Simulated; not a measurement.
# Alloy of Si and C (12 of 64 Si sites exchanged), 64 atoms

Aim: relax the alloy cell and compare the gap by PBEsol and r²SCAN.

All numbers are computed with an electronic-structure code (PAW, plane waves).

### 1 Starting point

64 atoms (52 Si, 12 C); a = 10.152 Å, b = 10.152 Å, c = 10.152 Å, α = 90.00°, β = 90.00°, γ = 90.00°. All atoms were shaken off their sites by about 0.02 Å along each axis; atoms next to an added one may be pushed further to make room.

The runs, in order: (2) PBEsol cell relaxation at the single k point (¼, ¼, ¼), on 1 × NVIDIA H100 80GB HBM3 with 4 threads of AMD EPYC 7R13; (3) r²SCAN single point at the single k point (¼, ¼, ¼), on 1 × NVIDIA H100 80GB HBM3 with 4 threads of AMD EPYC 7R13.

### 2 Relaxing cell and atoms with PBEsol

The input, in.yaml:

```yaml
crystal:
  lattice:
    - [10.151564, 0.000000, 0.000000]
    - [0.000000, 10.151564, 0.000000]
    - [0.000000, 0.000000, 10.151564]
  atoms:
    - { symbol: Si, position: [0.999183, 0.997939, 0.996338] }
    - { symbol: Si, position: [0.998314, 0.998349, 0.502069] }
    - { symbol: Si, position: [0.000730, 0.500826, 0.501343] }
    - { symbol: Si, position: [0.498447, 0.001375, 0.995939] }
    - { symbol: Si, position: [0.501012, 0.000926, 0.501657] }
    - { symbol: Si, position: [0.498317, 0.498990, 0.000923] }
    - { symbol: Si, position: [0.498468, 0.499497, 0.496780] }
    - { symbol: Si, position: [0.125424, 0.121133, 0.626204] }
    - { symbol: Si, position: [0.123959, 0.624834, 0.127207] }
    - { symbol: Si, position: [0.123720, 0.625913, 0.622493] }
    - { symbol: Si, position: [0.623459, 0.123839, 0.126251] }
    - { symbol: Si, position: [0.629273, 0.125585, 0.627644] }
    - { symbol: Si, position: [0.627620, 0.626398, 0.124329] }
    - { symbol: Si, position: [0.623880, 0.626259, 0.626614] }
    - { symbol: Si, position: [0.247723, 0.249999, 0.000789] }
    - { symbol: Si, position: [0.255076, 0.250256, 0.499090] }
    - { symbol: Si, position: [0.254033, 0.748080, 0.001545] }
    - { symbol: Si, position: [0.247743, 0.750725, 0.497659] }
    - { symbol: Si, position: [0.748291, 0.251140, 0.998301] }
    - { symbol: Si, position: [0.750355, 0.245726, 0.494054] }
    - { symbol: Si, position: [0.377830, 0.372466, 0.625341] }
    - { symbol: Si, position: [0.375033, 0.874355, 0.121257] }
    - { symbol: Si, position: [0.376710, 0.873534, 0.624303] }
    - { symbol: Si, position: [0.875971, 0.372852, 0.626246] }
    - { symbol: Si, position: [0.874474, 0.875904, 0.124089] }
    - { symbol: Si, position: [0.870125, 0.875991, 0.625247] }
    - { symbol: Si, position: [0.247484, 0.000796, 0.748882] }
    - { symbol: Si, position: [0.252463, 0.499547, 0.748280] }
    - { symbol: Si, position: [0.749149, 0.998533, 0.249527] }
    - { symbol: Si, position: [0.748605, 0.998218, 0.751424] }
    - { symbol: Si, position: [0.752885, 0.500732, 0.250130] }
    - { symbol: Si, position: [0.747845, 0.499982, 0.753814] }
    - { symbol: Si, position: [0.373076, 0.126372, 0.370962] }
    - { symbol: Si, position: [0.374603, 0.626790, 0.376401] }
    - { symbol: Si, position: [0.871486, 0.123973, 0.375037] }
    - { symbol: Si, position: [0.873703, 0.123309, 0.874587] }
    - { symbol: Si, position: [0.874818, 0.625358, 0.371798] }
    - { symbol: Si, position: [0.877506, 0.622992, 0.873599] }
    - { symbol: Si, position: [0.000491, 0.250432, 0.251369] }
    - { symbol: Si, position: [0.001043, 0.250277, 0.748872] }
    - { symbol: Si, position: [0.999477, 0.752760, 0.248516] }
    - { symbol: Si, position: [0.499475, 0.249777, 0.253850] }
    - { symbol: Si, position: [0.501592, 0.249281, 0.745924] }
    - { symbol: Si, position: [0.495332, 0.750153, 0.248576] }
    - { symbol: Si, position: [0.496567, 0.749541, 0.752029] }
    - { symbol: Si, position: [0.122100, 0.373229, 0.375096] }
    - { symbol: Si, position: [0.124781, 0.379174, 0.874669] }
    - { symbol: Si, position: [0.123368, 0.872722, 0.874609] }
    - { symbol: Si, position: [0.622647, 0.375126, 0.377659] }
    - { symbol: Si, position: [0.624671, 0.373245, 0.876761] }
    - { symbol: Si, position: [0.625213, 0.878664, 0.375463] }
    - { symbol: Si, position: [0.623656, 0.871125, 0.876005] }
    - { symbol: C, position: [0.997028, 0.498160, 0.997540] }
    - { symbol: C, position: [0.123368, 0.124725, 0.126788] }
    - { symbol: C, position: [0.752752, 0.749208, 0.999967] }
    - { symbol: C, position: [0.747320, 0.750825, 0.498307] }
    - { symbol: C, position: [0.377253, 0.375313, 0.125618] }
    - { symbol: C, position: [0.869300, 0.376311, 0.130120] }
    - { symbol: C, position: [0.250663, 0.994997, 0.250552] }
    - { symbol: C, position: [0.248003, 0.500066, 0.252231] }
    - { symbol: C, position: [0.376600, 0.125818, 0.876380] }
    - { symbol: C, position: [0.374822, 0.624701, 0.875479] }
    - { symbol: C, position: [0.000778, 0.749703, 0.748438] }
    - { symbol: C, position: [0.126340, 0.874556, 0.375151] }
  symmetry: { detect: false }
kpoints:
  mp_grid: { grid: [1, 1, 1], shift: [0.25, 0.25, 0.25] }
hamiltonian:
  xc: pbesol
scf:
  occupations: { method: fermi_dirac, width: 0.01 }
relax:
  f_tol: 0.03
  max_steps: 80
  escape_saddle: false
  adjacent_minimum: "off"
  cell: { fix: [shape] }
output:
  forces: true
  eigenvalues: true
  populations: true
```

Started as:

```console
> dft run in.yaml --threads 4 --pin off --max-ram 42750MiB --runs-dir r --events-out ev --progress --plain --backend cuda --devices 0, --max-vram 37GiB
```

Log:

```text
Pseudopotentials: kind: paw
Functional definition: PBEsol
  exchange = pbesol_x
  correlation = pbesol_c
Crystal: 64 atoms, lattice volume = 1046.162 Å³
Basis set: ecut = 420 eV, 20341 PW (Γ), exchange–correlation on 144×144×144 points (8 copies of the dense FFT grid, shifted against one another)
Bands: 192, of which v1, the nominal top of the filled ones, is band 128 counted from 1 (127 counted from 0)
Symmetry: 1 space group operations
k-points: 1
Non-local potential: Si, projectors of the file, l = 0: 2, l = 1: 2, l = 2: 2
Non-local potential: C, projectors of the file, l = 0: 2, l = 1: 2, l = 2: 1
PAW form: soft (Blöchl's): semilocal exchange-correlation on the pseudo side does not see the compensation charge
PAW frozen core: Si, regenerated for the run's functional, and the local potential with it (the file was generated under x = pbe(κ = 0.804, μ = 0.2195149727645171), c = pbe(β = 0.06672455060314922))
PAW frozen core: C, regenerated for the run's functional, and the local potential with it (the file was generated under x = pbe(κ = 0.804, μ = 0.2195149727645171), c = pbe(β = 0.06672455060314922))
PAW one-centre angular grid: Si, 110 points (default); XC on 64 Gauss nodes
PAW one-centre angular grid: C, 110 points (default); XC on 64 Gauss nodes
Initial density: superposition of atomic densities (neutral atoms: chi_scale 0, normalization atom), corrected by the library's trained network
Initial wavefunctions: pseudopotential atomic-orbital guess
Functional: x = pbesol(κ = 0.804, μ = 0.12345679012345678), c = pbesol(β = 0.046)
SCF iter   1: F=—  HF=-35238.786587 eV  |F-HF|=—  |Δ(HF+E_count)|=         —  Δρ=6.76e-3  dr2=8.57e-1  ethr=1.77e-3  ⟨swp⟩=6.0  Hψ=887  notcnv=0  defer=39
preconditioner: auto → Resta (q_TF=auto, 2.158 Å⁻¹)  ε∞=5.7  [insulator: Δε(μ)=0.758 eV  Ē_g=8.429 eV  σ=0.010 eV  W_gap=1.00  n_scr=178 (ndim 8)  ℏωp=18.4 eV  f_vac=0.000  D(μ)=0.00/eV (n_scr^D=0)  ε∞_Penn≈5.7]
SCF iter   2: F=—  HF=-35238.664694 eV  |F-HF|=—  |Δ(HF+E_count)|=   1.22e-1  Δρ=2.83e-3  dr2=1.43e-1  ethr=3.35e-4  ⟨swp⟩=1.0  Hψ=221  notcnv=0  defer=56
SCF iter   3: F=—  HF=-35238.638493 eV  |F-HF|=—  |Δ(HF+E_count)|=   2.62e-2  Δρ=5.63e-4  dr2=3.82e-3  ethr=5.60e-5  ⟨swp⟩=2.0  Hψ=197  notcnv=0  defer=58
SCF iter   4: F=—  HF=-35238.637076 eV  |F-HF|=—  |Δ(HF+E_count)|=   1.42e-3  Δρ=1.02e-4  dr2=1.44e-4  ethr=1.49e-6  ⟨swp⟩=2.0  Hψ=233  notcnv=0  defer=58
SCF iter   5: F=—  HF=-35238.639561 eV  |F-HF|=—  |Δ(HF+E_count)|=   2.48e-3  Δρ=2.66e-5  dr2=9.81e-6  ethr=5.64e-8  ⟨swp⟩=2.0  Hψ=242  notcnv=0  defer=58
SCF iter   6: F=—  HF=-35238.638644 eV  |F-HF|=—  |Δ(HF+E_count)|=   9.17e-4  Δρ=5.06e-6  dr2=3.27e-7  ethr=3.83e-9  ⟨swp⟩=2.0  Hψ=306  notcnv=0  defer=58
SCF iter   7: F=-35238.638644 eV  HF=-35238.638644 eV  |F-HF|=4.03e-9  |Δ(HF+E_count)|=   1.44e-7  Δρ=1.22e-6  dr2=2.28e-8  ethr=3.91e-11  ⟨swp⟩=14.0  Hψ=1296  notcnv=0
SCF 1 converged in 7 iterations: F = -35238.638644 eV  dr2 = 2.28e-8
relax step   1: F+E_penalty+E_count = -35238.63864416 eV  Δ(F+E_penalty+E_count) = +0.000e0 eV  max|allowed force component| = 5.191e0 eV/Å  Δτ_max = 0.0000 Å  P = +6.060 GPa  Ω = 1046.162 Å³  fix = [alpha, beta, gamma, b/a, c/a]  reactions: b/a +0.022, c/a -0.136 GPa; alpha +1.878, beta +1.932, gamma +1.775 GPa/rad  (7 SCF iters, dr2 threshold 1.00e-7 eV, accepted)
[... from here on, the SCF cycles and remarks between the steps are left out ...]
relax step   2: F+E_penalty+E_count = -35254.97143357 eV  Δ(F+E_penalty+E_count) = -1.633e1 eV  max|allowed force component| = 2.549e0 eV/Å  Δτ_max = 0.1939 Å  P = +0.030 GPa  Ω = 1051.725 Å³  energy of the carried Pulay correction = -2.890e-3 eV  fix = [alpha, beta, gamma, b/a, c/a]  reactions: b/a +0.157, c/a +0.040 GPa; alpha +1.477, beta +1.596, gamma +1.477 GPa/rad  (6 SCF iters, dr2 threshol [...]
relax step   3: F+E_penalty+E_count = -35262.28952461 eV  Δ(F+E_penalty+E_count) = -7.318e0 eV  max|allowed force component| = 1.189e0 eV/Å  Δτ_max = 0.2000 Å  P = -1.890 GPa  Ω = 1042.211 Å³  energy of the carried Pulay correction = +2.062e-3 eV  fix = [alpha, beta, gamma, b/a, c/a]  reactions: b/a +0.076, c/a +0.039 GPa; alpha +0.998, beta +1.259, gamma +1.392 GPa/rad  (7 SCF iters, dr2 threshol [...]
relax step   4: F+E_penalty+E_count = -35264.35444898 eV  Δ(F+E_penalty+E_count) = -2.065e0 eV  max|allowed force component| = 1.046e0 eV/Å  Δτ_max = 0.1539 Å  P = -0.963 GPa  Ω = 1024.299 Å³  energy of the carried Pulay correction = +1.151e-2 eV  fix = [alpha, beta, gamma, b/a, c/a]  reactions: b/a +0.067, c/a -0.158 GPa; alpha +0.736, beta +1.063, gamma +1.451 GPa/rad  (7 SCF iters, dr2 threshol [...]
relax step   5: F+E_penalty+E_count = -35264.61720003 eV  Δ(F+E_penalty+E_count) = -2.628e-1 eV  max|allowed force component| = 7.048e-1 eV/Å  Δτ_max = 0.0683 Å  P = -0.336 GPa  Ω = 1017.615 Å³  energy of the carried Pulay correction = +1.507e-2 eV  fix = [alpha, beta, gamma, b/a, c/a]  reactions: b/a +0.041, c/a -0.194 GPa; alpha +0.764, beta +1.037, gamma +1.426 GPa/rad  (6 SCF iters, dr2 thresh [...]
relax step   6: F+E_penalty+E_count = -35264.72620690 eV  Δ(F+E_penalty+E_count) = -1.090e-1 eV  max|allowed force component| = 3.636e-1 eV/Å  Δτ_max = 0.0992 Å  P = -0.063 GPa  Ω = 1015.025 Å³  energy of the carried Pulay correction = +1.646e-2 eV  fix = [alpha, beta, gamma, b/a, c/a]  reactions: b/a +0.119, c/a -0.187 GPa; alpha +0.710, beta +1.140, gamma +1.448 GPa/rad  (6 SCF iters, dr2 thresh [...]
relax step   7: F+E_penalty+E_count = -35264.73147601 eV  Δ(F+E_penalty+E_count) = -5.269e-3 eV  max|allowed force component| = 1.930e-1 eV/Å  Δτ_max = 0.0470 Å  P = +0.062 GPa  Ω = 1014.079 Å³  energy of the carried Pulay correction = +1.697e-2 eV  fix = [alpha, beta, gamma, b/a, c/a]  reactions: b/a +0.071, c/a -0.197 GPa; alpha +0.697, beta +1.105, gamma +1.398 GPa/rad  (5 SCF iters, dr2 thresh [...]
relax step   8: F+E_penalty+E_count = -35264.75409638 eV  Δ(F+E_penalty+E_count) = -2.262e-2 eV  max|allowed force component| = 4.050e-2 eV/Å  Δτ_max = 0.0331 Å  P = -0.002 GPa  Ω = 1014.423 Å³  energy of the carried Pulay correction = +1.678e-2 eV  fix = [alpha, beta, gamma, b/a, c/a]  reactions: b/a +0.097, c/a -0.192 GPa; alpha +0.695, beta +1.121, gamma +1.442 GPa/rad  (5 SCF iters, dr2 thresh [...]
relax step   9: F+E_penalty+E_count = -35264.75592542 eV  Δ(F+E_penalty+E_count) = -1.829e-3 eV  max|allowed force component| = 8.285e-3 eV/Å  Δτ_max = 0.0083 Å  P = -0.002 GPa  Ω = 1014.497 Å³  energy of the carried Pulay correction = +1.674e-2 eV  fix = [alpha, beta, gamma, b/a, c/a]  reactions: b/a +0.093, c/a -0.193 GPa; alpha +0.704, beta +1.131, gamma +1.438 GPa/rad  (6 SCF iters, dr2 thresh [...]
relax step  10: F+E_penalty+E_count = -35264.74148869 eV  Δ(F+E_penalty+E_count) = +1.444e-2 eV  max|allowed force component| = 8.257e-3 eV/Å  Δτ_max = 0.0000 Å  P = -0.022 GPa  Ω = 1014.497 Å³  fix = [alpha, beta, gamma, b/a, c/a]  reactions: b/a +0.093, c/a -0.193 GPa; alpha +0.706, beta +1.133, gamma +1.440 GPa/rad  stress off target by 2.22e-2 GPa on what of the cell is left free  SCF on the b [...]
SCF converged after 5 iterations
Free energy (F): -35264.741489 eV
Harris-Foulkes:  -35264.741489 eV  (|F-HF|=1.46e-11)
Internal energy: -35264.741489 eV  (E = F + TS)
E sigma→0 (E₀):  -35264.741489 eV
Fermi energy:    7.992009 eV
--- Per-component energies (eV) ---
  E_band       = 481.748170
  E_kinetic    = 3191.274058
  E_local      = -2992.646102  (includes V_loc(G=0)·N_el)
  E_nonlocal   = 1670.844102
  E_hartree    = 992.545689
  E_xc         = -3432.185796
  E_vxc        = -3169.004318  (∫ρ·V_xc dr)
  E_paw        = -27085.057144  (= ΣΔE_a)
  E_vpaw       = -203.811322  (= ΣTr[D̂ρ^β])
  E_aug_tail   = 0.000394  (compensation charges beyond the density's cutoff)
  E_ewald      = -7611.411051
  E_core_change = 1.894360  (= ΣΔE_core)
  E_smearing   = -0.000000  (= −TS)
  E_closure    = 0.000000  (closes the sum)
  Σ components = -35264.741489   (vs F -35264.741489, Δ=0.00e0)
--- Forces (eV/Å), atoms counted from 1 ---
  atom   1  Si     0.00216895     0.00015872     0.00238159
  atom   2  Si     0.00099589    -0.00006191    -0.00035252
  atom   3  Si    -0.00330277     0.00115591    -0.00266179
  atom   4  Si    -0.00394703    -0.00220345    -0.00263933
  atom   5  Si    -0.00191014     0.00110624     0.00033581
  atom   6  Si    -0.00156158     0.00279530    -0.00227036
  atom   7  Si    -0.00212257    -0.00044922    -0.00209818
  atom   8  Si     0.00091952    -0.00177634     0.00239991
  atom   9  Si     0.00067791    -0.00050869    -0.00382290
  atom  10  Si     0.00150886    -0.00131185    -0.00114855
  atom  11  Si     0.00380614     0.00021032     0.00005043
  atom  12  Si     0.00265021    -0.00025693     0.00110850
  atom  13  Si    -0.00030482     0.00192359     0.00239655
  atom  14  Si     0.00046811     0.00068886    -0.00154284
  atom  15  Si    -0.00298370    -0.00338476    -0.00031900
  atom  16  Si     0.00088909     0.00482537     0.00209561
  atom  17  Si    -0.00473992     0.00148589    -0.00364079
  atom  18  Si     0.00083160    -0.00182244    -0.00620734
  atom  19  Si     0.00002626    -0.00002334     0.00093016
  atom  20  Si    -0.00093785     0.00033219     0.00070271
  atom  21  Si    -0.00164895     0.00015639     0.00033007
  atom  22  Si     0.00341756     0.00616921    -0.00146620
  atom  23  Si     0.00028215     0.00020943     0.00055112
  atom  24  Si     0.00246428     0.00036745     0.00063365
  atom  25  Si    -0.00132396    -0.00084900    -0.00384216
  atom  26  Si     0.00312152     0.00248131     0.00240919
  atom  27  Si     0.00320827     0.00381597    -0.00022007
  atom  28  Si     0.00255466    -0.00243256     0.00086910
  atom  29  Si     0.00423463    -0.00138579     0.00420054
  atom  30  Si    -0.00165513     0.00214111    -0.00265078
  atom  31  Si     0.00342346     0.00156755     0.00051027
  atom  32  Si     0.00038779    -0.00307699    -0.00283988
  atom  33  Si    -0.00563747     0.00351057    -0.00306880
  atom  34  Si    -0.00275697    -0.00392945     0.00348069
  atom  35  Si     0.00277530     0.00226942    -0.00093941
  atom  36  Si     0.00079839    -0.00370890     0.00314086
  atom  37  Si    -0.00357136     0.00014864    -0.00053010
  atom  38  Si     0.00112653     0.00725656     0.00115986
  atom  39  Si     0.00001697    -0.00714656     0.00031429
  atom  40  Si    -0.00354416    -0.00160486    -0.00177076
  atom  41  Si    -0.00083456    -0.00101917    -0.00046633
  atom  42  Si    -0.00554596    -0.00379277     0.00024795
  atom  43  Si    -0.00310361    -0.00661547    -0.00031002
  atom  44  Si    -0.00058102     0.00159720     0.00122928
  atom  45  Si    -0.00153376     0.00195881    -0.00037944
  atom  46  Si     0.00209112     0.00098327     0.00158003
  atom  47  Si     0.00162838    -0.00095215    -0.00261261
  atom  48  Si     0.00112562    -0.00270409    -0.00245707
  atom  49  Si    -0.00068220     0.00067139     0.00105548
  atom  50  Si     0.00030919    -0.00295803     0.00268076
  atom  51  Si     0.00108781     0.00128175    -0.00445964
  atom  52  Si    -0.00335020     0.00180552     0.00281739
  atom  53  C     -0.00030420    -0.00097806     0.00553971
  atom  54  C      0.00201718     0.00044082     0.00636933
  atom  55  C      0.00648958     0.00020956     0.00387328
  atom  56  C      0.00024590    -0.00049280     0.00269297
  atom  57  C      0.00038875     0.00236445     0.00182392
  atom  58  C      0.00227600     0.00154591    -0.00245496
  atom  59  C     -0.00166214    -0.00386252    -0.00825691
  atom  60  C      0.00463526    -0.00396273     0.00423061
  atom  61  C      0.00224688     0.00300034    -0.00631129
  atom  62  C     -0.00101205    -0.00131445     0.00025332
  atom  63  C     -0.00087111    -0.00133239     0.00082920
  atom  64  C     -0.00586854     0.00528236     0.00651806
  max |Σ_I F_I| component: 2.17e-6 eV/Å
--- Stress (GPa, compression-positive) ---
        0.077895      -1.440114      -1.132788
       -1.440114       0.070548      -0.706032
       -1.132788      -0.706033      -0.214941
  P = ⅓ Tr σ = -0.0222 GPa (-0.222 kbar)
--- Band table (eV) ---
  k-point 0: bands = [... 116 lower levels ..., "6.3341", "6.4279", "6.5466", "6.5896", "6.6616", "6.7946", "6.8461", "6.9649", "7.0781", "7.2054", "7.6465", "7.7380", "8.2460", "8.3338", "8.4528", "8.7146", "8.8139", "8.9051", "8.9495", "9.0232", "9.1528", "9.2746", "9.4063", "9.4449", ... 52 higher levels ...]
--- Relaxed structure (9 steps of the walk, 9 accepted, 1 SCFs on fresh bases) ---
  F+E_penalty+E_count = -35264.74148869 eV   max|allowed force component| = 8.257e-3 eV/Å   (the final SCF, on the basis selected at the relaxed cell)
  cell:  # Å, volume = 1014.4969 Å³
    - [10.048091353826935, -7.176738499411615e-112, -2.333681291963093e-111]
    - [-7.176738499411615e-112, 10.048091353826935, 1.0106488832226137e-111]
    - [-2.333681291963093e-111, 1.0106488832226137e-111, 10.048091353826935]
  atoms:
    - { symbol: Si, position: [1.0235351688693342, 1.004769163061184, 1.0207500621256163] }
    - { symbol: Si, position: [1.018914257155017, 0.9758818162545946, 0.47425292939835356] }
[... 62 atoms left out; the next input holds them all, rounded ...]
--- Löwdin populations: 64 sites ---
  site symbol       q [e]
     0     Si      3.7749
     1     Si      3.7406
     2     Si      4.0160
     3     Si      3.7263
     4     Si      3.9894
     5     Si      3.4830
     6     Si      3.9825
     7     Si      4.0024
     8     Si      3.5234
     9     Si      3.7085
    10     Si      3.9626
    11     Si      3.9888
    12     Si      3.7317
    13     Si      3.7125
    14     Si      3.3252
    15     Si      3.9888
    16     Si      3.7439
    17     Si      3.7536
    18     Si      3.7472
    19     Si      3.9558
    20     Si      3.9922
    21     Si      3.7328
    22     Si      4.0043
    23     Si      3.9805
    24     Si      3.7335
    25     Si      3.4600
    26     Si      3.7392
    27     Si      3.7269
    28     Si      4.0034
    29     Si      3.9927
    30     Si      3.7422
    31     Si      4.0066
    32     Si      3.7490
    33     Si      3.7620
    34     Si      3.9822
    35     Si      3.9963
    36     Si      3.7070
    37     Si      3.2839
    38     Si      3.5817
    39     Si      3.9866
    40     Si      3.8224
    41     Si      3.7573
    42     Si      3.7011
    43     Si      4.0363
    44     Si      3.7280
    45     Si      3.7284
    46     Si      3.7574
    47     Si      3.7912
    48     Si      4.0082
    49     Si      4.0293
    50     Si      3.7051
    51     Si      3.7471
    52      C      4.5386
    53      C      4.5264
    54      C      4.8014
    55      C      4.8293
    56      C      4.5378
    57      C      4.5296
    58      C      4.3185
    59      C      4.5708
    60      C      4.7975
    61      C      4.8370
    62      C      4.7928
    63      C      4.5559
  spilling = 0.009893 (of n_electrons = 256.000000)
```

Run time: 11 s. Hardware: 1 × NVIDIA H100 80GB HBM3 with 4 threads of AMD EPYC 7R13, shared host; peak host memory 1.4 GiB.

Step by step (solves on a freshly chosen basis count as rows, and their energies jump a little):

```csv
accepted step,energy change (eV),largest force component (eV/Å),SCF cycles,pressure (GPa)
1,0.000,5.191,7,6.06
2,-16.333,2.549,6,0.03
3,-23.651,1.189,7,-1.89
4,-25.716,1.046,7,-0.96
5,-25.979,0.705,6,-0.34
6,-26.088,0.364,6,-0.06
7,-26.093,0.193,5,0.06
8,-26.115,0.040,5,0.00
9,-26.117,0.008,6,0.00
10,-26.103,0.008,5,-0.02
```

Largest shifts, less the median shift:

```csv
atom,shift (Å),dx,dy,dz
Si34,0.520,-0.297,-0.227,-0.362
Si42,0.519,-0.374,0.224,-0.281
Si43,0.508,-0.302,-0.199,0.357
Si18,0.470,-0.248,0.212,-0.339
Si19,0.467,0.278,0.285,0.244
Si51,0.465,0.200,-0.323,0.268
C64,0.448,0.093,0.261,-0.353
C58,0.433,0.343,0.183,-0.190
```

|  | before | after | change |
| --- | --- | --- | --- |
| a (Å) | 10.152 | 10.048 | -1.02 % |
| b (Å) | 10.152 | 10.048 | -1.02 % |
| c (Å) | 10.152 | 10.048 | -1.02 % |
| volume (Å³/atom) | 16.346 | 15.852 | -3.03 % |

Bond lengths by pair after relaxation (within a distance cut, which drops stretched bonds):

```csv
pair,count,mean (Å),spread (Å),least,most
C–C,4,1.622,0.023,1.601,1.660
C–Si,40,1.974,0.057,1.899,2.143
Si–Si,84,2.326,0.049,2.230,2.448
```

Spacing of the frontier levels at the single k point (¼, ¼, ¼): 0.51 eV (7.738 to 8.246 eV). This point lies off Γ, so the spacing can exceed the gap by much.

[end of part 1 of 2]
